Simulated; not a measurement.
# A two-dimensional sheet of SbAs of the honeycomb type: a line through an energy map, part 3 of 3

One line of a two-coordinate grid on a two-dimensional sheet of SbAs of the honeycomb type (2 atoms in the cell): lattice constant a of the sheet (both vectors scaled alike) is varied, at buckling: height of As1 above Sb2 = 0.651 Å.

DFT PBE+D3(BJ), scalar-relativistic, plane waves, PAW. The steps go on from the part before.

## Step 8: Point (3.892 Å, 0.651 Å)

Contents of input.yaml:

```yaml
crystal:
  lattice:
    - [3.892, 0.0, 0.0]
    - [-1.946, 3.3705708715, 0.0]
    - [0.0, 0.0, 28.0]
  atoms:
    - { symbol: As, position: [0.3333333333, 0.6666666667, 0.511625] }
    - { symbol: Sb, position: [0.6666666667, 0.3333333333, 0.488375] }
  periodic: [true, true, false]
basis:
  ecutwfc: 420
kpoints:
  mp_grid: { grid: [9, 9, 1] }
hamiltonian:
  xc: pbe
  dispersion: d3bj
scf:
  occupations: { method: gaussian, width: 0.02 }
output:
  forces: true
  stress: true
  eigenvalues: true
```

On the command line:

```sh
dft run input.yaml --threads 1 --pin off --max-ram 3072MiB --backend cpu --events-out ev --progress --plain --runs-dir out
```

Output (excerpt; [...] marks lines left out):

```text
[...]
SCF converged after 8 iterations
Free energy (F): -11338.081496 eV
[...]
E sigma→0 (E₀):  -11338.081492 eV
Entropy (-TS):   -0.000008 eV (-0.004 meV/atom)
Fermi energy:    -4.040322 eV
[...]
--- Forces (eV/Å), atoms counted from 1 ---
  atom   1  As     0.00000000     0.00000000     4.62794542
  atom   2  Sb    -0.00000000    -0.00000000    -4.62795751
[...]
--- 2D stress c σ (N/m, compression-positive) ---
[...]
        0.000000      16.136127       0.000000
        0.000000       0.000000       0.000000
  P = ½ c Tr σ = 16.1361 N/m
--- Band table (eV; the first three rows and the last of 12) ---
  k-point 0: bands = ["-40.5768", "-40.5768", "-40.4349", "-40.4349", "-40.4003", "-34.0658", "-34.0658", "-33.8475", "-33.8475", "-33.8403", "-19.4424", "-9.9411", "-7.5267", "-7.5267", "-5.8174", "-3.1094", "-2.4104", "-2.4104", "-0.4045"]
[...]
  ° read free of the cell's end (the report's vacuum.weakly_bound_levels)
```

Run time: 7.2 s. Hardware: 1 thread of Intel Xeon Platinum 8375C at 2.90GHz (Ice Lake), shared host; peak memory 0.53 GiB.

Read from this run: work function 4.13 eV (top face), 3.95 eV (bottom face).

## Step 9: The run at (3.953 Å, 0.651 Å)

Changes to input.yaml since step 8:

```diff
@@ -2,4 +2,4 @@
   lattice:
-    - [3.892, 0.0, 0.0]
-    - [-1.946, 3.3705708715, 0.0]
+    - [3.953, 0.0, 0.0]
+    - [-1.9765, 3.4233984211, 0.0]
     - [0.0, 0.0, 28.0]
```

On the command line:

```sh
dft run input.yaml --threads 1 --pin off --max-ram 3072MiB --backend cpu --events-out ev --progress --plain --runs-dir out
```

Output (excerpt; [...] marks lines left out):

```text
[...]
SCF converged after 7 iterations
Free energy (F): -11338.460393 eV
[...]
E sigma→0 (E₀):  -11338.460387 eV
Entropy (-TS):   -0.000013 eV (-0.006 meV/atom)
Fermi energy:    -4.104028 eV
[...]
--- Forces (eV/Å), atoms counted from 1 ---
  atom   1  As     0.00000000     0.00000000     4.03215021
  atom   2  Sb    -0.00000000    -0.00000000    -4.03216108
[...]
--- 2D stress c σ (N/m, compression-positive) ---
[...]
        0.000000      13.235058       0.000000
        0.000000       0.000000       0.000000
  P = ½ c Tr σ = 13.2351 N/m
--- Band table (eV; the first three rows and the last of 12) ---
  k-point 0: bands = ["-40.5242", "-40.5242", "-40.3924", "-40.3924", "-40.3601", "-34.0154", "-34.0154", "-33.8187", "-33.8187", "-33.8094", "-19.1403", "-9.8773", "-7.5202", "-7.5202", "-6.0658", "-3.0904", "-2.4767", "-2.4767", "-0.3820"]
[...]
  ° read free of the cell's end (the report's vacuum.weakly_bound_levels)
```

Wall time 7.7 s (1 thread of Intel Xeon Platinum 8375C at 2.90GHz (Ice Lake), shared host); peak memory 0.55 GiB.

Read from this run: work function 4.21 eV (top face), 4.00 eV (bottom face).

## Step 10: A further run, with the input changed

Changes to input.yaml since step 9:

```diff
@@ -18,5 +18,6 @@
   occupations: { method: gaussian, width: 0.02 }
+  max_iter: 1
 output:
   forces: true
+  eigenvalues: true
   stress: true
-  eigenvalues: true
```

On the command line:

```sh
dft run input.yaml --threads 1 --pin off --max-ram 3072MiB --backend cpu --events-out ev --progress --plain --runs-dir out
```

Output:

```text
Warning: RAYON_NUM_THREADS=1 ignored (pool sized by the plan → 1); use --threads N
[... 9 set-up lines as earlier in the session ...]
Crystal: 2 atoms, lattice volume = 378.915 Å³
Basis set: ecut = 420 eV, 7497 PW (Γ), exchange–correlation on 54×54×384 points (8 copies of the dense FFT grid, shifted against one another)
Bands: 19, of which v1, the nominal top of the filled ones, is band 15 counted from 1 (14 counted from 0)
[... 1 set-up line as earlier in the session ...]
Space group: P3m1 (ITA 156), of the structure as read, at distance tolerance 7.2e-5 Å
k-points: 12 of 81 (time reversal used)
[... 8 set-up lines as earlier in the session ...]
SCF iter   1: F=—  HF=-11338.465626 eV  |F-HF|=—  |Δ(HF+E_count)|=         —  Δρ=1.88e-3  dr2=2.47e-2  ethr=1.77e-3  ⟨swp⟩=9.7  Hψ=3775  notcnv=0
preconditioner: auto → none  [insulator: Δε(μ)=0.136 eV  Ē_g=8.934 eV  σ=0.020 eV  W_gap=1.00  n_scr=14 (ndim 8)  ℏωp=5.8 eV  f_vac=0.819  D(μ)=0.00/eV (n_scr^D=0)  ε∞_Penn≈1.4]
Error: did not converge after 1 iterations: dr2 = 2.47e-2 (threshold 1.00e-7), under the density mixer `msr1`, which `scf.mixing.algorithm: auto` chose by the deck's other keys (type `scf.mixing.algorithm: msr1` to keep it); raise `scf.max_iter`, which need not help a stalled SCF, or adjust the mixing (`scf.mixing`) or, under a smearing, its width (`scf.occupations.width`, in either direction: another width is another result); this SCF holds its density and magnetisation to the symmetry operations that it keeps, and cannot end on a state that breaks one of them: if the state sought breaks one, re-run with `crystal.symmetry.detect: false`, without `crystal.symmetry.time_reversal: true`, on a non-collinear deck whose state breaks time reversal, with `crystal.symmetry.time_reversal: false` beside it (there exact exchange or a DFT+U term alone can polarise the run; a magnetic state wants starting moments), where the deck allows it (that run may end on another state, and need not converge either); this run sums exchange and correlation on more points than the dense box has (`basis.xc_grid`), where a deck that converges on the dense box may not converge: try another level (where the key is left out runs that use forces, runs that use the stress, dielectric runs by a finite field, finite-displacement phonons, runs of phonons.displacement_patterns under a GGA or a meta-GGA, phonons by method: dfpt, dielectric runs by the response, runs on support functions, runs on PAW files under a meta-GGA or a hybrid on one, runs at kind: all_electron or under a hybrid on a GGA, runs under a text's formulas of a gradient, and runs on PAW files that evaluate rPW86 or Becke's exchange or LYP's correlation can take a finer level, which can go by the root key accuracy; a number is taken as typed), or, where it is served, `1`, the dense box, on which forces and the stress change with where the atoms sit on the grid; a lower level also moves a field's Born charges, by the response (dielectric, § Limitations, in the input reference) or by a finite field; under a meta-GGA, try another mixer (`scf.mixing.algorithm: anderson` or `broyden`); mind that the stability of the state on which such a run converges can go unchecked at the default of `scf.lower_state_search`; see `basis.xc_grid`, Limitations — the other mixer that `auto` picks from is left to try (`scf.mixing.algorithm: broyden`); it can need more iterations, either can converge an SCF that the other leaves open, and the two can end on different states; the input reference at `scf.mixing.algorithm` says more, and from which start to try it
```

Wall time 3.4 s (1 thread of Intel Xeon Platinum 8375C at 2.90GHz (Ice Lake), shared host); peak memory 0.48 GiB.

Residual by cycle in both runs. The quantity is the density residual dr2, in eV.

| cycle | this run | step 9 |
| --- | --- | --- |
| 1 | 0.0247 | 0.027 |
| 2 | - | 0.0284 |
| 3 | - | 0.00497 |
| 4 | - | 5.4e-5 |
| 5 | - | 4.6e-6 |
| 6 | - | 8.7e-7 |
| 7 | - | 3.5e-8 |

## Step 11: Why it ended so

After 1 cycle the loop was ended unconverged. The density residual dr2 stood at 0.0247 eV (threshold 1.0e-7). Nothing that it prints is a result.

Look at the input: scf.max_iter is 1. The cap on SCF cycles is too low for this system: the loop was cut off before the input and output densities agreed.

Remedy: delete scf.max_iter (the default then holds).

## Step 12: Point (4.015 Å, 0.651 Å)

Changes to input.yaml since step 9:

```diff
@@ -2,4 +2,4 @@
   lattice:
-    - [3.953, 0.0, 0.0]
-    - [-1.9765, 3.4233984211, 0.0]
+    - [4.015, 0.0, 0.0]
+    - [-2.0075, 3.4770919962, 0.0]
     - [0.0, 0.0, 28.0]
```

On the command line:

```sh
dft run input.yaml --threads 1 --pin off --max-ram 3072MiB --backend cpu --events-out ev --progress --plain --runs-dir out
```

Output (excerpt; [...] marks lines left out):

```text
[...]
SCF converged after 12 iterations
Free energy (F): -11338.783054 eV
[...]
E sigma→0 (E₀):  -11338.781925 eV
Entropy (-TS):   -0.002257 eV (-1.129 meV/atom)
Fermi energy:    -4.182053 eV
[...]
--- Forces (eV/Å), atoms counted from 1 ---
  atom   1  As     0.00000000     0.00000000     3.22785366
  atom   2  Sb    -0.00000000    -0.00000000    -3.22784446
[...]
--- 2D stress c σ (N/m, compression-positive) ---
[...]
        0.000000      11.172297       0.000000
        0.000000       0.000000       0.000000
  P = ½ c Tr σ = 11.1723 N/m
--- Band table (eV; the first three rows and the last of 12) ---
  k-point 0: bands = ["-40.4073", "-40.4073", "-40.2875", "-40.2875", "-40.2581", "-33.9201", "-33.9201", "-33.7465", "-33.7465", "-33.7363", "-18.7932", "-9.8330", "-7.4505", "-7.4505", "-6.2085", "-3.0683", "-2.4971", "-2.4971", "-0.3668"]
[...]
  ° read free of the cell's end (the report's vacuum.weakly_bound_levels)
```

Wall time 9.4 s (1 thread of Intel Xeon Platinum 8375C at 2.90GHz (Ice Lake), shared host); peak memory 0.55 GiB.

Read from this run: work function 4.33 eV (top face), 4.04 eV (bottom face).

## Step 13: Results

This closing draws on all 3 parts.

| lattice constant a of the sheet (both vectors scaled alike) (Å) | step | energy (meV/atom) | slope (meV/atom per Å) |
| --- | --- | --- | --- |
| 3.585 | 3 | 1936 | −7263 |
| 3.646 | 4 | 1526 | −6236 |
| 3.708 | 5 | 1161 | −5517 |
| 3.769 | 6 | 849 | −4746 |
| 3.830 | 7 | 581 | −4041 |
| 3.892 | 8 | 351 | −3395 |
| 3.953 | 9 | 161 | −2828 |
| 4.015 | 12 | 0 | −2425 |

Energies count from the lowest point of the line. Slopes come from the forces (and the stress, where the cell changes), not from differences of energies.

| run | outcome |
| --- | --- |
| step 10, run with max_iter 1 (against step 9) | not converged, 1 SCF cycle |

**Reading.** Along this line the energy keeps falling to 4.015 Å, the edge of the range. The highest point computed, at 3.585 Å, lies 1936 meV/atom above the lowest. This is one cut through a surface in two coordinates; the map's lowest point lies off it. The gap on the mesh closes on part of the grid. The runs treat Sb without spin-orbit coupling.
